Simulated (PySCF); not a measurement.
**C2H9BNP (SMILES CN(C)BP): levels of theory compared**

We compute a comparison of 6 runs (HF/STO-3G, HF/3-21G, HF/def2-SVP, B3LYP/6-31G*, PBE0/6-31+G*, PBE0/def2-SVP) of C2H9BNP. 

Program for the calculation: PySCF 2.14.0.

1 further run of the same task is left out (set aside as unsound or not needed).

## Step 1: The structure to begin with

C2H9BNP has 14 atoms, charge 0, and is taken as a singlet. As SMILES, `CN(C)BP`. The coordinates come from a GFN2-xTB relaxation. This is one conformer, not always the lowest.

Bond lengths: C1–N2 1.446 Å, N2–C3 1.447 Å, N2–B4 1.378 Å, B4–P5 1.919 Å, C1–H6 1.089 Å, C1–H7 1.095 Å, C1–H8 1.094 Å, C3–H9 1.094 Å, C3–H10 1.094 Å, C3–H11 1.086 Å, B4–H12 1.173 Å, P5–H13 1.383 Å, P5–H14 1.385 Å. Some angles: C1–N2–C3 111.5°, C1–N2–B4 125.0°, C3–N2–B4 123.5°, N2–B4–P5 121.5°, N2–C1–H6 110.0°, N2–C1–H7 110.7°, N2–C1–H8 110.2°, N2–C3–H9 110.4°, N2–C3–H10 110.4°, N2–C3–H11 110.1°.

## Step 2: Energy and gradient at HF/STO-3G (run 1)

calc.py

```python
from pyscf import gto, scf

mol = gto.M(
    atom='''
C     -0.487660    -0.309440     1.288510
N      0.325770    -0.168100     0.101510
C      1.433690    -1.098980     0.102870
B      0.090220     0.733100    -0.914540
P     -1.388320     1.954930    -0.846980
H     -1.258060     0.459700     1.306610
H     -0.965800    -1.294250     1.314090
H      0.131360    -0.206110     2.184560
H      1.065950    -2.128360     0.153820
H      2.078500    -0.923500     0.969580
H      2.021780    -0.979440    -0.802800
H      0.848580     0.797310    -1.806900
H     -1.496790     2.155490    -2.210940
H     -2.399230     1.007640    -0.839390
''',
    basis='sto-3g',
    charge=0,
    max_memory=1860,
    verbose=3,
)

hf = scf.RHF(mol)
hf.conv_tol = 1e-10
hf.kernel()
if not hf.converged:
    hf = hf.newton().run(hf.mo_coeff, hf.mo_occ)

energy = hf.e_tot
print('E(%s) = %.9f' % ('HF', energy))
grad = hf.nuc_grad_method().kernel()
hf.analyze()
```

Command:

```
$ OMP_NUM_THREADS=1 python calc.py
```

The program printed:

```text
converged SCF energy = -495.127844563585
E(HF) = -495.127844564
--------------- RHF gradients ---------------
         x                y                z
0 C     0.0164189095     0.0019666517    -0.0212093582
1 N     0.0018434113    -0.0155279765     0.0199229136
2 C    -0.0198955240     0.0161364708    -0.0002102193
3 B     0.0081255704    -0.0138274962     0.0082503562
4 P    -0.0033054634     0.0080492792     0.0090086603
5 H    -0.0010696690     0.0030700371    -0.0026204677
6 H     0.0000792457    -0.0026838210    -0.0019185425
7 H     0.0027547140     0.0005842098     0.0005676308
8 H    -0.0026725043    -0.0008887316     0.0001414900
9 H    -0.0001199369     0.0020264054     0.0020374837
10 H    -0.0009243901     0.0008325429    -0.0000060606
11 H     0.0047075741     0.0030587178    -0.0078960175
12 H    -0.0024022925    -0.0013668010    -0.0031519621
13 H    -0.0035396449    -0.0014294884    -0.0029159068
----------------------------------------------
**** MO energy ****
MO #1   energy= -78.8889235278611  occ= 2
MO #2   energy= -15.3495077478263  occ= 2
MO #3   energy= -11.0867534009665  occ= 2
MO #4   energy= -11.0853069204664  occ= 2
MO #5   energy= -7.36542775088055  occ= 2
MO #6   energy= -7.20591402534742  occ= 2
MO #7   energy= -5.03017256931407  occ= 2
MO #8   energy= -5.02972926717768  occ= 2
MO #9   energy= -5.0276170860171   occ= 2
MO #10  energy= -1.17137095165691  occ= 2
MO #11  energy= -0.927662213717475 occ= 2
MO #12  energy= -0.847719217552618 occ= 2
MO #13  energy= -0.782404633392423 occ= 2
MO #14  energy= -0.648892018600655 occ= 2
MO #15  energy= -0.605665440518721 occ= 2
MO #16  energy= -0.588124670521537 occ= 2
MO #17  energy= -0.534339121811346 occ= 2
MO #18  energy= -0.525122124854924 occ= 2
MO #19  energy= -0.489006754405173 occ= 2
MO #20  energy= -0.47131968537259  occ= 2
MO #21  energy= -0.424664824747985 occ= 2
MO #22  energy= -0.37391854475549  occ= 2
MO #23  energy= -0.330690161425131 occ= 2
MO #24  energy= -0.254004157549807 occ= 2
MO #25  energy= 0.326211730837183  occ= 0
MO #26  energy= 0.493530582224093  occ= 0
MO #27  energy= 0.528075194078859  occ= 0
MO #28  energy= 0.600838194664448  occ= 0
MO #29  energy= 0.624489439695901  occ= 0
MO #30  energy= 0.651427141288315  occ= 0
MO #31  energy= 0.67532510985243   occ= 0
MO #32  energy= 0.691519400132849  occ= 0
MO #33  energy= 0.706223034617791  occ= 0
MO #34  energy= 0.717559493370563  occ= 0
MO #35  energy= 0.737161339087503  occ= 0
MO #36  energy= 0.768501214666633  occ= 0
MO #37  energy= 0.895937035506994  occ= 0
MO #38  energy= 0.960107576656854  occ= 0
 ** Mulliken atomic charges  **
charge of    0C =     -0.02428
charge of    1N =     -0.12934
charge of    2C =     -0.02037
charge of    3B =     -0.00403
charge of    4P =      0.23544
charge of    5H =      0.04550
charge of    6H =      0.03360
charge of    7H =      0.03542
charge of    8H =      0.03282
charge of    9H =      0.03328
charge of   10H =      0.04761
charge of   11H =     -0.07131
charge of   12H =     -0.10684
charge of   13H =     -0.10749
Dipole moment(X, Y, Z, Debye):  0.47087, -1.65139,  0.89558
```

Wall time 3.3 s (1 thread of Intel Xeon at 2.70GHz, shared host); peak memory 0.12 GiB.

## Step 3: Energy and forces at HF/3-21G (run 2)

start.xyz

```xyz
14

C     -0.487660    -0.309440     1.288510
N      0.325770    -0.168100     0.101510
C      1.433690    -1.098980     0.102870
B      0.090220     0.733100    -0.914540
P     -1.388320     1.954930    -0.846980
H     -1.258060     0.459700     1.306610
H     -0.965800    -1.294250     1.314090
H      0.131360    -0.206110     2.184560
H      1.065950    -2.128360     0.153820
H      2.078500    -0.923500     0.969580
H      2.021780    -0.979440    -0.802800
H      0.848580     0.797310    -1.806900
H     -1.496790     2.155490    -2.210940
H     -2.399230     1.007640    -0.839390
```

calc.py

```python
import pyscf.grad
from pyscf import gto

molecule = gto.Mole()
molecule.atom = 'start.xyz'
molecule.charge = 0
molecule.basis = '3-21g'
molecule.max_memory = 1860
molecule.verbose = 4
molecule.spin = 0
molecule.build()

calc0 = molecule.RHF()
calc0.conv_tol = 1e-10
calc0.kernel()
if not calc0.converged:
    calc0 = calc0.newton().run(calc0.mo_coeff, calc0.mo_occ)

energy = calc0.e_tot
print('E(%s) = %.9f' % ('HF', energy))
grad = calc0.Gradients().kernel()
dip = calc0.dip_moment()
pop, q = calc0.mulliken_pop()
```

Command:

```
$ OMP_NUM_THREADS=1 python calc.py
```

The program printed:

```text
PySCF version 2.14.0

[... 70 lines left out ...]
converged SCF energy = -498.234774255075
[... 12 lines left out ...]
Dipole moment(X, Y, Z, Debye):  0.94129, -2.71779,  0.86437
[... 43 lines left out ...]
pop of  4 P 2pz           1.95713
pop of  4 P 3px           0.62825
pop of  4 P 3py           0.68053
pop of  4 P 3pz           0.63397
pop of  4 P 4px           0.27169
pop of  4 P 4py           0.65444
pop of  4 P 4pz           0.49273
pop of  5 H 1s            0.47539
pop of  5 H 2s            0.29211
pop of  6 H 1s            0.47316
pop of  6 H 2s            0.32258
pop of  7 H 1s            0.47323
pop of  7 H 2s            0.31891
pop of  8 H 1s            0.47460
pop of  8 H 2s            0.32455
pop of  9 H 1s            0.47435
pop of  9 H 2s            0.32334
pop of  10 H 1s           0.47464
pop of  10 H 2s           0.30558
pop of  11 H 1s           0.46701
pop of  11 H 2s           0.56810
pop of  12 H 1s           0.44801
pop of  12 H 2s           0.58286
pop of  13 H 1s           0.44506
pop of  13 H 2s           0.57858
 ** Mulliken atomic charges  **
charge of    0C =     -0.35364
charge of    1N =     -0.81404
charge of    2C =     -0.33743
charge of    3B =      0.36422
charge of    4P =     -0.03707
charge of    5H =      0.23249
charge of    6H =      0.20426
charge of    7H =      0.20786
charge of    8H =      0.20085
charge of    9H =      0.20232
charge of   10H =      0.21978
charge of   11H =     -0.03510
charge of   12H =     -0.03087
charge of   13H =     -0.02364
```

It took 3.9 s on 1 thread of Intel Xeon at 2.70GHz, shared host; peak memory 0.14 GiB.

## Step 4: Energy and gradient at HF/def2-SVP (run 3)

calc.py

```python
# CN(C)BP
import pyscf.grad
from pyscf import gto, scf

mol = gto.Mole()
mol.atom = '''
C   -0.487660  -0.309440   1.288510
N    0.325770  -0.168100   0.101510
C    1.433690  -1.098980   0.102870
B    0.090220   0.733100  -0.914540
P   -1.388320   1.954930  -0.846980
H   -1.258060   0.459700   1.306610
H   -0.965800  -1.294250   1.314090
H    0.131360  -0.206110   2.184560
H    1.065950  -2.128360   0.153820
H    2.078500  -0.923500   0.969580
H    2.021780  -0.979440  -0.802800
H    0.848580   0.797310  -1.806900
H   -1.496790   2.155490  -2.210940
H   -2.399230   1.007640  -0.839390
'''
mol.max_memory = 1860
mol.basis = 'def2-svp'
mol.verbose = 4
mol.charge = 0
mol.build()

myscf = scf.RHF(mol)
myscf.conv_tol = 1e-10
myscf.kernel()
if not myscf.converged:
    myscf = myscf.newton().run(myscf.mo_coeff, myscf.mo_occ)

e_final = myscf.e_tot
print(f'total energy: {e_final:.8f} hartree')
grad = myscf.Gradients().kernel()
dip = myscf.dip_moment()
pop, q = myscf.mulliken_pop()
```

Command:

```
$ OMP_NUM_THREADS=1 python calc.py
```

The program printed:

```text
PySCF version 2.14.0

[... 70 lines left out ...]
converged SCF energy = -500.646906571866
total energy: -500.64690657 hartree
[... 11 lines left out ...]
Dipole moment(X, Y, Z, Debye):  0.82755, -2.22237,  0.88830
[... 95 lines left out ...]
pop of  9 H 1s            0.76467
pop of  9 H 2s            0.18311
pop of  9 H 2px           0.00808
pop of  9 H 2py           0.00362
pop of  9 H 2pz           0.01282
pop of  10 H 1s           0.76042
pop of  10 H 2s           0.17004
pop of  10 H 2px          0.00736
pop of  10 H 2py          0.00352
pop of  10 H 2pz          0.01441
pop of  11 H 1s           0.77144
pop of  11 H 2s           0.29736
pop of  11 H 2px          0.00620
pop of  11 H 2py          0.00091
pop of  11 H 2pz          0.00793
pop of  12 H 1s           0.75135
pop of  12 H 2s           0.27535
pop of  12 H 2px          0.00230
pop of  12 H 2py          0.00373
pop of  12 H 2pz          0.01416
pop of  13 H 1s           0.74721
pop of  13 H 2s           0.28092
pop of  13 H 2px          0.00918
pop of  13 H 2py          0.00850
pop of  13 H 2pz          0.00270
 ** Mulliken atomic charges  **
charge of    0C =      0.14765
charge of    1N =     -0.49038
charge of    2C =      0.16201
charge of    3B =      0.17600
charge of    4P =     -0.02951
charge of    5H =      0.05321
charge of    6H =      0.03180
charge of    7H =      0.03039
charge of    8H =      0.02612
charge of    9H =      0.02770
charge of   10H =      0.04425
charge of   11H =     -0.08384
charge of   12H =     -0.04688
charge of   13H =     -0.04851
```

It took 17 s on 1 thread of Intel Xeon at 2.70GHz, shared host; peak memory 0.31 GiB.

Runs 4 to 5 aren't shown in full; the table further down has their settings and results.

## Step 5: Energy and forces at PBE0/def2-SVP (run 6)

input.py

```python
# CN(C)BP
import pyscf.grad
from pyscf import gto, dft

molecule = gto.Mole()
molecule.atom = '''
C       -0.487660      -0.309440       1.288510
N        0.325770      -0.168100       0.101510
C        1.433690      -1.098980       0.102870
B        0.090220       0.733100      -0.914540
P       -1.388320       1.954930      -0.846980
H       -1.258060       0.459700       1.306610
H       -0.965800      -1.294250       1.314090
H        0.131360      -0.206110       2.184560
H        1.065950      -2.128360       0.153820
H        2.078500      -0.923500       0.969580
H        2.021780      -0.979440      -0.802800
H        0.848580       0.797310      -1.806900
H       -1.496790       2.155490      -2.210940
H       -2.399230       1.007640      -0.839390
'''
molecule.max_memory = 1860
molecule.verbose = 3
molecule.basis = 'def2-svp'
molecule.build()

mf = dft.RKS(molecule)
mf.xc = 'pbe0'
mf.grids.level = 5
mf.conv_tol = 1e-10
mf.kernel()
if not mf.converged:
    mf = mf.newton().run(mf.mo_coeff, mf.mo_occ)

etot = mf.e_tot
print('Final energy', etot)
grad = mf.Gradients().kernel()
dip = mf.dip_moment()
pop, q = mf.mulliken_pop()
```

Command:

```
$ OMP_NUM_THREADS=1 python input.py
```

The program printed:

```text
converged SCF energy = -502.052318653061
Final energy -502.0523186530608
[... 8 lines left out ...]
Dipole moment(X, Y, Z, Debye):  0.74485, -2.34330,  1.03720
[... 95 lines left out ...]
pop of  9 H 1s            0.74635
pop of  9 H 2s            0.18909
pop of  9 H 2px           0.00760
pop of  9 H 2py           0.00449
pop of  9 H 2pz           0.01119
pop of  10 H 1s           0.74306
pop of  10 H 2s           0.17681
pop of  10 H 2px          0.00684
pop of  10 H 2py          0.00435
pop of  10 H 2pz          0.01246
pop of  11 H 1s           0.75377
pop of  11 H 2s           0.24931
pop of  11 H 2px          0.00565
pop of  11 H 2py          0.00123
pop of  11 H 2pz          0.00699
pop of  12 H 1s           0.73540
pop of  12 H 2s           0.24538
pop of  12 H 2px          0.00314
pop of  12 H 2py          0.00468
pop of  12 H 2pz          0.01182
pop of  13 H 1s           0.73201
pop of  13 H 2s           0.25211
pop of  13 H 2px          0.00824
pop of  13 H 2py          0.00807
pop of  13 H 2pz          0.00370
 ** Mulliken atomic charges  **
charge of    0C =      0.05619
charge of    1N =     -0.25958
charge of    2C =      0.06974
charge of    3B =     -0.05888
charge of    4P =     -0.07308
charge of    5H =      0.05993
charge of    6H =      0.04586
charge of    7H =      0.04353
charge of    8H =      0.03999
charge of    9H =      0.04128
charge of   10H =      0.05649
charge of   11H =     -0.01695
charge of   12H =     -0.00042
charge of   13H =     -0.00412
```

It took 63 s on 1 thread of Intel Xeon at 2.70GHz, shared host; peak memory 1.3 GiB.

## Step 6: The series

| run | level | Cartesian functions | integration grid | energy (Eh) | dipole moment (D) | HOMO energy (eV) | LUMO energy (eV) | wall time |
| --- | --- | --- | --- | --- | --- | --- | --- | --- |
| 1 | HF/STO-3G | no | – | -495.127845 | 1.94 | -6.91 | 8.88 | 3.3 s |
| 2 | HF/3-21G | no | – | -498.234774 | 3.00 | -9.27 | 4.14 | 3.9 s |
| 3 | HF/def2-SVP | no | – | -500.646907 | 2.53 | -9.33 | 3.74 | 17 s |
| 4 | B3LYP/6-31G* (Cartesian functions) | yes | 5 | -502.611687 | 2.70 | -6.34 | 0.29 | 54 s |
| 5 | PBE0/6-31+G* (spherical functions) | no | 5 | -502.254352 | 2.67 | -6.73 | -0.06 | 74 s |
| 6 | PBE0/def2-SVP | no | 5 | -502.052319 | 2.67 | -6.66 | 0.22 | 63 s |

## Step 7: What came out

```
                       quantity          value
            run 6: total energy  -502.05232 Eh
           run 6: dipole moment         2.67 D
             run 6: HOMO energy       -6.66 eV
             run 6: LUMO energy        0.22 eV
           run 6: HOMO–LUMO gap        6.87 eV
run 6: largest force on an atom     1.108 eV/Å
```

**Reading.** The dipole moment (its size) runs from 1.94 D (HF/STO-3G) to 3.00 D (HF/3-21G). The HOMO–LUMO gap runs from 6.63 eV (B3LYP/6-31G*) to 15.79 eV (HF/STO-3G). The two ends differ in method and basis. Totals of different functionals can't be ranked against each other. In run 1 the basis is minimal, so the values are rough. All runs together took 3.6 min, the longest 74 s.
